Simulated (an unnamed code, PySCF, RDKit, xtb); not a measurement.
# Which structure has the formula CH3AlLiN?, part 2 of 2

Given the formula CH3AlLiN and nothing else, which arrangement of the atoms is the most stable in the gas at 298.15 K, and what are its properties?

xtb, the unnamed code and PySCF; isolated molecules. Earlier steps stand in the parts before.

**11. The ranking**

Energies in kcal/mol from c626; G adds the thermal terms to the CCSD(T)/def2-TZVPP energy.

```tsv
label	SMILES	spin	PBE0-D3(BJ)/def2-SVP	HF/def2-TZVPP	MP2/def2-TZVPP	CCSD(T)/def2-TZVPP	G	share at equilibrium	T1
c626	[H]1[AlH2][N]2[C][Li]12 ‡	singlet	0.0	0.0	0.0	0.0	0.0	100.0 %	0.013
c066a	[Li][C]#[N+][AlH3-]	singlet	12.4	14.4	12.2	13.4	12.9	< 0.1 %	0.013
c121a	[LiH][N][C][AlH2] ‡	singlet	45.5	44.5	45.0	45.8	42.1	< 0.1 %	0.012
```

‡ marks the bonded skeleton alone, with all bonds drawn single: no Lewis structure was assigned that passes a check against the bond lengths.

Lowest found: c626, `[H]1[AlH2][N]2[C][Li]12` ‡, a singlet of point group Cs. Bond lengths: C1–N4 1.177 Å, Al2–N4 1.962 Å, Li3–N4 2.054 Å, Li3–H5 1.737 Å, Al2–H6 1.590 Å, Al2–H7 1.590 Å. Angles: C1–N4–Al2 165.1°, C1–N4–Li3 81.2°, Al2–N4–Li3 84.0°, N4–Al2–H6 108.8°, N4–Al2–H7 108.8°, N4–Li3–H5 84.3°, H6–Al2–H7 123.6°. H5 bridges Al2 and Li3 (1.689 and 1.737 Å).

```xyz
7

C    -1.3998    2.2945    0.5195
Al    0.8105    0.3847   -0.5592
Li   -1.7809    0.1611    0.1127
N    -0.4513    1.7261    0.1171
H    -0.4330   -0.7566   -0.4858
H     1.9033    0.0990    0.5597
H     1.1672    0.7318   -2.0691
```

‡ marks the bonded skeleton alone, with all bonds drawn single: no Lewis structure was assigned that passes a check against the bond lengths.

**12. Density, orbitals and dipole (PBE0/def2-TZVPD)**

Contents of input.yaml:

```yaml
crystal:
  periodic: [false, false, false]
  atoms:
    - {symbol: C, position_ang: [-1.399788, 2.294512, 0.519549]}
    - {symbol: Al, position_ang: [0.810489, 0.384695, -0.559161]}
    - {symbol: Li, position_ang: [-1.780927, 0.161125, 0.112713]}
    - {symbol: "N", position_ang: [-0.451280, 1.726073, 0.117073]}
    - {symbol: H, position_ang: [-0.432993, -0.756582, -0.485757]}
    - {symbol: H, position_ang: [1.903251, 0.098968, 0.559675]}
    - {symbol: H, position_ang: [1.167217, 0.731827, -2.069062]}
basis:
  gaussian:
    orbitals: def2-TZVPD
output:
  forces: true
  orbitals: {seedname: orbitals}
hamiltonian:
  xc: {name: PBE0}
```

Started as:

```bash
dft run input.yaml --threads 2 --pin off --max-ram 4350MiB --events-out events.jsonl --progress --plain --runs-dir runs
```

The program printed, cut to the lines that bear on the results:

```text
Warning: RAYON_NUM_THREADS=2 ignored (pool sized by the plan → 2); use --threads N
Functional definition: PBE0
  name "PBE0"
[...]
965 factors; their error is unknown
[...]
mean field -9372.40927693 eV, -344.4296880802 hartree, gradient 2.0e-5 eV, S^2 0.000000; 0 other end points of the search recorded, 0 dependent functions left out
[...]
reference -9372.40932062 eV, -344.4296896856 hartree; 16, 16 occupied and 145, 145 virtual orbitals, 965 factors
Total energy: -9372.40932062 eV, -344.4296896856 hartree
Atom 0 at    -1.399788     2.294512     0.519549 Å, force     0.626351    -0.410682    -0.274285 eV/Å
Atom 1 at     0.810489     0.384695    -0.559161 Å, force    -0.115664     0.042727     0.042640 eV/Å
Atom 2 at    -1.780927     0.161125     0.112713 Å, force     0.002239     0.034320     0.007611 eV/Å
Atom 3 at    -0.451280     1.726073     0.117073 Å, force    -0.540565     0.356272     0.237193 eV/Å
Atom 4 at    -0.432993    -0.756582    -0.485757 Å, force     0.056482    -0.026638    -0.022190 eV/Å
Atom 5 at     1.903251     0.098968     0.559675 Å, force    -0.026983     0.012792    -0.040322 eV/Å
Atom 6 at     1.167217     0.731827    -2.069062 Å, force    -0.001861    -0.008792     0.049352 eV/Å
Dipole moment:    -0.859796    -0.530150     0.113160 e Å
```

Run time: 2.3 s. Hardware: 2 threads of Arm Neoverse V2, shared host.

**13. Frequencies after a tight-binding relaxation (GFN2-xTB)**

Contents of start.xyz:

```xyz
7
c626
C     -1.399788     2.294512     0.519549
Al     0.810489     0.384695    -0.559161
Li    -1.780927     0.161125     0.112713
N     -0.451280     1.726073     0.117073
H     -0.432993    -0.756582    -0.485757
H      1.903251     0.098968     0.559675
H      1.167217     0.731827    -2.069062
```

Started as:

```bash
xtb start.xyz --gfn 2 --ohess tight
```

The program printed, cut to the lines that bear on the results:

```text
* xtb version 6.7.1
[...]
          :  # basis functions                  25          :
[...]
          :  # electrons                        16          :
[...]
          :  Hamiltonian                  GFN2-xTB          :
[...]
          :  net charge                          0          :
          :  unpaired electrons                  0          :
[...]
   *** convergence criteria satisfied after 14 iterations ***
[...]
   *** GEOMETRY OPTIMIZATION CONVERGED AFTER 19 ITERATIONS ***
[...]
   *** convergence criteria satisfied after 3 iterations ***
[...]
         ::                     SUMMARY                     ::
         :::::::::::::::::::::::::::::::::::::::::::::::::::::
         :: total energy              -7.933936435780 Eh    ::
         :: gradient norm              0.000086049976 Eh/a0 ::
         :: HOMO-LUMO gap              3.375002036433 eV    ::
         ::.................................................::
         :: SCC energy                -8.049056173788 Eh    ::
         :: -> isotropic ES            0.048260118751 Eh    ::
         :: -> anisotropic ES          0.006280204463 Eh    ::
         :: -> anisotropic XC          0.010816208756 Eh    ::
         :: -> dispersion             -0.004540329873 Eh    ::
         :: repulsion energy           0.115119738008 Eh    ::
         :: add. restraining           0.000000000000 Eh    ::
         :: total charge               0.000000000000 e     ::
         :::::::::::::::::::::::::::::::::::::::::::::::::::::
[...]
         8        2.0000           -0.3849889             -10.4761 (HOMO)
         9                         -0.2609597              -7.1011 (LUMO)
[...]
     #   Z          covCN         q      C6AA      α(0)
     1   6          1.847    -0.109    34.192     9.446
     2  13          4.115     0.359    93.565    19.711
     3   3          2.583     0.543    32.792    17.300
     4   7          1.952    -0.136    24.716     7.372
     5   1          1.448    -0.273    18.264     6.672
     6   1          0.880    -0.192    10.243     5.010
     7   1          0.880    -0.192    10.243     5.010
[...]
          | TOTAL ENERGY               -7.933936435787 Eh   |
          | TOTAL ENTHALPY             -7.900068910203 Eh   |
          | TOTAL FREE ENERGY          -7.936819095197 Eh   |
          | GRADIENT NORM               0.000086268278 Eh/α |
[...]
```

**14. Electronic excitations (TD-B3LYP/def2-SVPD)**

An in-house driver calls PySCF's response routines at TD-B3LYP/def2-SVPD; it has no typed input.

The program printed:

```text
coarse grid: 6712 points
cycle   1  E = -344.4600256472  dE = -6.269e-03  |g| = 3.173e-01  |ddm| = 2.912e+00
cycle   2  E = -344.4131071422  dE =  4.692e-02  |g| = 5.733e-01  |ddm| = 7.157e-01
cycle   3  E = -344.4828877672  dE = -6.978e-02  |g| = 1.162e-01  |ddm| = 4.480e-01
cycle   4  E = -344.4861871001  dE = -3.299e-03  |g| = 2.025e-02  |ddm| = 1.379e-01
cycle   5  E = -344.4863121935  dE = -1.251e-04  |g| = 2.685e-03  |ddm| = 2.896e-02
cycle   6  E = -344.4863149703  dE = -2.777e-06  |g| = 4.644e-04  |ddm| = 4.188e-03
final grid: 61056 points
cycle   7  E = -344.5269487686  dE = -4.568e-05  |g| = 4.285e-03  |ddm| = 7.595e-02
cycle   8  E = -344.5269385997  dE =  1.017e-05  |g| = 8.064e-03  |ddm| = 9.617e-03
cycle   9  E = -344.5269522966  dE = -1.370e-05  |g| = 1.437e-03  |ddm| = 6.196e-03
cycle  10  E = -344.5269527865  dE = -4.900e-07  |g| = 1.314e-04  |ddm| = 1.430e-03
cycle  11  E = -344.5269527918  dE = -5.267e-09  |g| = 4.185e-05  |ddm| = 2.222e-04
cycle  12  E = -344.5269527923  dE = -5.344e-10  |g| = 1.054e-05  |ddm| = 6.794e-05
converged SCF energy = -344.5269527923

Static polarisability (au): isotropic 55.449, principal 49.341 52.869 64.138

Singlet excitations
state   eV       nm        f      main configurations
  1   5.2750    235.0   0.00098   H->L 0.99
  2   5.7498    215.6   0.06465   H-1->L 0.97
  3   6.3084    196.5   0.02207   H-2->L 0.95
  4   6.5299    189.9   0.01537   H->L+1 0.97
  5   6.5769    188.5   0.02107   H->L+2 0.92
  6   6.8523    180.9   0.03491   H->L+3 0.76, H-1->L+2 0.18
  7   6.9227    179.1   0.02395   H-1->L+1 0.93
  8   7.0222    176.6   0.00010   H->L+4 0.81, H->L+5 0.12

Triplet excitations (Tamm-Dancoff, eV): 5.1422 5.2380 5.5722
```

The roots found:

```tsv
excited state	energy (eV)	strength
1	5.275	0.0010
2	5.750	0.0646
3	6.308	0.0221
4	6.530	0.0154
5	6.577	0.0211
6	6.852	0.0349
7	6.923	0.0239
8	7.022	0.0001
```

**15. NMR shieldings (GIAO PBE0/pcSseg-1)**

An in-house driver calls PySCF's response routines at GIAO PBE0/pcSseg-1; it has no typed input.

The program printed:

```text
coarse grid: 6712 points
cycle   1  E = -344.3345009489  dE = -1.370e-03  |g| = 2.869e-01  |ddm| = 2.271e+00
cycle   2  E = -344.3051662213  dE =  2.933e-02  |g| = 4.853e-01  |ddm| = 4.612e-01
cycle   3  E = -344.3536768136  dE = -4.851e-02  |g| = 9.178e-02  |ddm| = 2.912e-01
cycle   4  E = -344.3555929287  dE = -1.916e-03  |g| = 1.734e-02  |ddm| = 7.375e-02
cycle   5  E = -344.3556753689  dE = -8.244e-05  |g| = 2.449e-03  |ddm| = 1.898e-02
cycle   6  E = -344.3556773827  dE = -2.014e-06  |g| = 3.347e-04  |ddm| = 3.072e-03
final grid: 61056 points
cycle   7  E = -344.3648581572  dE = -4.586e-05  |g| = 4.427e-03  |ddm| = 1.402e-02
cycle   8  E = -344.3648529341  dE =  5.223e-06  |g| = 6.761e-03  |ddm| = 6.518e-03
cycle   9  E = -344.3648617990  dE = -8.865e-06  |g| = 1.720e-03  |ddm| = 4.183e-03
cycle  10  E = -344.3648624671  dE = -6.681e-07  |g| = 1.720e-04  |ddm| = 1.170e-03
cycle  11  E = -344.3648624753  dE = -8.194e-09  |g| = 4.194e-05  |ddm| = 1.882e-04
cycle  12  E = -344.3648624758  dE = -5.164e-10  |g| = 6.680e-06  |ddm| = 4.634e-05
converged SCF energy = -344.3648624758

GIAO shielding tensors (ppm)
atom      isotropic    diamagn.    paramagn.     s11        s22        s33       span
  0 C      -21.685     260.680    -282.365   -161.123   -153.265    249.331    410.454
  1 Al     459.332     793.017    -333.685    411.522    441.466    525.008    113.486
  2 Li      89.866     102.818     -12.952     84.917     90.064     94.616      9.699
  3 N       -4.860     336.352    -341.213   -178.615   -166.875    330.909    509.524
  4 H       28.244      31.469      -3.224     26.176     27.725     30.831      4.655
  5 H       27.261      27.998      -0.738     24.588     25.627     31.567      6.979
  6 H       27.261      27.675      -0.414     24.588     25.627     31.567      6.979
```

Isotropic shieldings (absolute, not shifts):

```tsv
atoms	shielding (ppm)
C1	-21.7
Al2	459.3
Li3	89.9
N4	-4.9
H5	28.24
H6	27.26
H7	27.26
```

**16. The cation at the same geometry (PBE0/def2-TZVPD)**

input.yaml, as its differences from that of step 12:

```diff
@@ -13,5 +13,6 @@
     orbitals: def2-TZVPD
-output:
-  forces: true
-  orbitals: {seedname: orbitals}
+magnetization:
+  spin_polarized: true
+  initial_magnetization: 1
+total_charge: 1
 hamiltonian:
```

Started as:

```bash
dft run input.yaml --threads 2 --pin off --max-ram 4350MiB --events-out events.jsonl --progress --plain --runs-dir runs
```

The program printed:

```text
Warning: RAYON_NUM_THREADS=2 ignored (pool sized by the plan → 2); use --threads N
[... 2 set-up lines as earlier in the session ...]
  parameter a = 0.25
  parameter kappa = 0.804
  parameter beta = 0.06672455060314922
  exchange = (1 - a)*pbe_x(kappa = kappa, mu = beta*pi^2/3) + a*exact_x
  correlation = pbe_c(beta = beta)
965 factors; their error is unknown
mean field evaluation 1: about -9349.7721 eV, gradient 5.5e1 eV
mean field evaluation 2: about -9319.6950 eV, gradient 8.4e1 eV
mean field evaluation 4: about -9362.0470 eV, gradient 5.6e0 eV
mean field evaluation 8: about -9362.2055 eV, gradient 1.2e-1 eV
mean field evaluation 16: about -9362.2245 eV, gradient 5.1e-4 eV
mean field evaluation 32: about -9357.8038 eV, gradient 2.0e1 eV
mean field -9362.22453106 eV, -344.0554055728 hartree, gradient 9.1e-6 eV, S^2 0.769212; 6 other end points of the search recorded, 0 dependent functions left out
reference -9362.22456779 eV, -344.0554069226 hartree; 16, 15 occupied and 145, 146 virtual orbitals, 965 factors
Total energy: -9362.22456779 eV, -344.0554069226 hartree
```

It took 17 s on 2 threads of Arm Neoverse V2, shared host; peak memory 0.52 GiB.

Difference from the parent: 10.18 eV.

**17. The anion at the same geometry (PBE0/def2-TZVPD)**

input.yaml, as its differences from that of step 16:

```diff
@@ -16,4 +16,6 @@
   initial_magnetization: 1
-total_charge: 1
+total_charge: -1
 hamiltonian:
-  xc: {name: PBE0}
+  xc: pbe0
+scf:
+  lower_state_search: off
```

Started as:

```bash
dft run input.yaml --threads 2 --pin off --max-ram 4350MiB --events-out events.jsonl --progress --plain --runs-dir runs
```

The program printed, cut to the lines that bear on the results:

```text
Warning: RAYON_NUM_THREADS=2 ignored (pool sized by the plan → 2); use --threads N
[... 2 set-up lines as earlier in the session ...]
[...]
965 factors; their error is unknown
[...]
mean field -9372.86958503 eV, -344.4466040907 hartree, gradient 9.0e-6 eV, S^2 0.750416; 0 other end points of the search recorded, 0 dependent functions left out
reference -9372.86963727 eV, -344.4466060103 hartree; 17, 16 occupied and 144, 145 virtual orbitals, 965 factors
Total energy: -9372.86963727 eV, -344.4466060103 hartree
Checks for a lower state left out: stability, starts, cluster_reference, orbital_swaps, neighbouring_geometries, increment
```

Wall time 2.1 s (2 threads of Arm Neoverse V2, shared host).

Parent less the species with the added electron: 0.46 eV.

**18. The triplet at the same geometry (PBE0/def2-TZVPD)**

input.yaml, as its differences from that of step 17:

```diff
@@ -1 +1,3 @@
+basis:
+  gaussian: {orbitals: def2-TZVPD}
 crystal:
@@ -10,12 +12,4 @@
     - {symbol: H, position_ang: [1.167217, 0.731827, -2.069062]}
-basis:
-  gaussian:
-    orbitals: def2-TZVPD
-magnetization:
-  spin_polarized: true
-  initial_magnetization: 1
-total_charge: -1
-hamiltonian:
-  xc: pbe0
-scf:
-  lower_state_search: off
+total_charge: 0
+magnetization: {spin_polarized: true, initial_magnetization: 2}
+hamiltonian: {xc: {name: PBE0}}
```

Started as:

```bash
dft run input.yaml --threads 2 --pin off --max-ram 4350MiB --events-out events.jsonl --progress --plain --runs-dir runs
```

The program printed, cut to the lines that bear on the results:

```text
Warning: RAYON_NUM_THREADS=2 ignored (pool sized by the plan → 2); use --threads N
[... 7 set-up lines as earlier in the session ...]
965 factors; their error is unknown
mean field evaluation 1: about -9354.9528 eV, gradient 4.5e1 eV
mean field evaluation 2: about -9223.4233 eV, gradient 1.3e2 eV
mean field evaluation 4: about -9352.9630 eV, gradient 4.0e1 eV
mean field evaluation 8: about -9366.9062 eV, gradient 6.1e0 eV
mean field evaluation 16: about -9367.2619 eV, gradient 1.3e-2 eV
mean field evaluation 32: about -9362.1464 eV, gradient 2.1e1 eV
mean field -9367.26187139 eV, -344.2405244153 hartree, gradient 1.8e-5 eV, S^2 2.015352; 7 other end points of the search recorded, 0 dependent functions left out
reference -9367.26192197 eV, -344.2405262741 hartree; 17, 15 occupied and 144, 146 virtual orbitals, 965 factors
Total energy: -9367.26192197 eV, -344.2405262741 hartree
```

It took 8.7 s on 2 threads of Arm Neoverse V2, shared host.

It lies 5.15 eV above the singlet.

**19. Stability of the closed-shell solution (PBE0/def2-SVP)**

Contents of run.py:

```python
# CH3AlLiN
from pyscf import gto, dft

system = gto.M(
    atom='''
C     -1.399788     2.294512     0.519549
Al     0.810489     0.384695    -0.559161
Li    -1.780927     0.161125     0.112713
N     -0.451280     1.726073     0.117073
H     -0.432993    -0.756582    -0.485757
H      1.903251     0.098968     0.559675
H      1.167217     0.731827    -2.069062
''',
    charge=0,
    verbose=3,
    basis='def2-svp',
    max_memory=3100,
)

calc0 = dft.RKS(system)
calc0.xc = 'pbe0'
calc0 = calc0.density_fit(auxbasis='def2-universal-jkfit')
calc0.grids.level = 3
calc0.max_cycle = 100
calc0.kernel()
if not calc0.converged:
    calc0 = calc0.newton().run(calc0.mo_coeff, calc0.mo_occ)

energy = calc0.e_tot
print(f'total energy: {energy:.8f} hartree')
mo_i, mo_e, stable_i, stable_e = calc0.stability(internal=True, external=True, return_status=True)
print('stable: internal', stable_i, 'external', stable_e)
```

Started as:

```bash
OMP_NUM_THREADS=2 python run.py
```

The program printed:

```text
converged SCF energy = -344.230752259404
total energy: -344.23075226 hartree
<class 'pyscf.df.df_jk.DFRKS'> wavefunction is stable in the internal stability analysis
<class 'pyscf.df.df_jk.DFRKS'> wavefunction is stable in the real -> complex stability analysis
<class 'pyscf.df.df_jk.DFRKS'> wavefunction is stable in the RHF/RKS -> UHF/UKS stability analysis
stable: internal True external True
```

**20. Summary of results**

What follows sums up all 2 parts.

```
                                                       quantity                                                                    value
                                         lowest structure found                                            hydrogen-bridged, singlet, Cs
                                                  next finalist                  [Li][C]#[N+][AlH3-], singlet, 12.9 kcal/mol higher in G
                      share at equilibrium, among the finalists                                                                  100.0 %
                                                         funnel  95 starts, 59 minima at GFN2-xTB, 7 screening runs, 3 relaxed, 3 ranked
harmonic wavenumbers, lowest and highest (PBE0-D3(BJ)/def2-SVP)                                                        192 and 2198 cm⁻¹
                            rotational constants, same geometry                                              0.5756, 0.1584, 0.1319 cm⁻¹
                                dipole moment (PBE0/def2-TZVPD)                                                                   4.88 D
                                  HOMO energy (PBE0/def2-TZVPD)                                                                 -7.87 eV
                                  LUMO energy (PBE0/def2-TZVPD)                                                                 -1.42 eV
                                HOMO–LUMO gap (PBE0/def2-TZVPD)                                                                  6.46 eV
                         lowest excitation (TD-B3LYP/def2-SVPD)                                                      5.28 eV (f = 0.001)
                   strongest of the states computed, same level                                                      5.75 eV (f = 0.065)
            lowest triplet excitation, same level, Tamm-Dancoff                                                                  5.14 eV
                                     vertical ionisation energy                                                                 10.18 eV
                                     vertical electron affinity                                                                  0.46 eV
                                  vertical triplet less singlet                                                                 +5.15 eV
```

What this shows: a hydrogen-bridged structure, in which H5 bridges Al2 and Li3 (1.689 and 1.737 Å) comes out lowest. It came from a random start; the drawn patterns missed it. The next finalist is drawn with the same bonds, or is the same ion pair with the metal elsewhere. PBE0-D3(BJ)/def2-SVP, HF/def2-TZVPP and MP2/def2-TZVPP already put its bonding pattern lowest among the structures in one piece. Lowest found is not proven lowest: the search is finite, and each finalist counts with one conformer. Patterns outside the rules of the enumeration were met only by chance. Bonds to the alkali or alkaline-earth atom are largely ionic, and its place along soft bends is ill-defined. The lowest isomer need not be the one that is made and kept in a bottle, which depends on barriers.
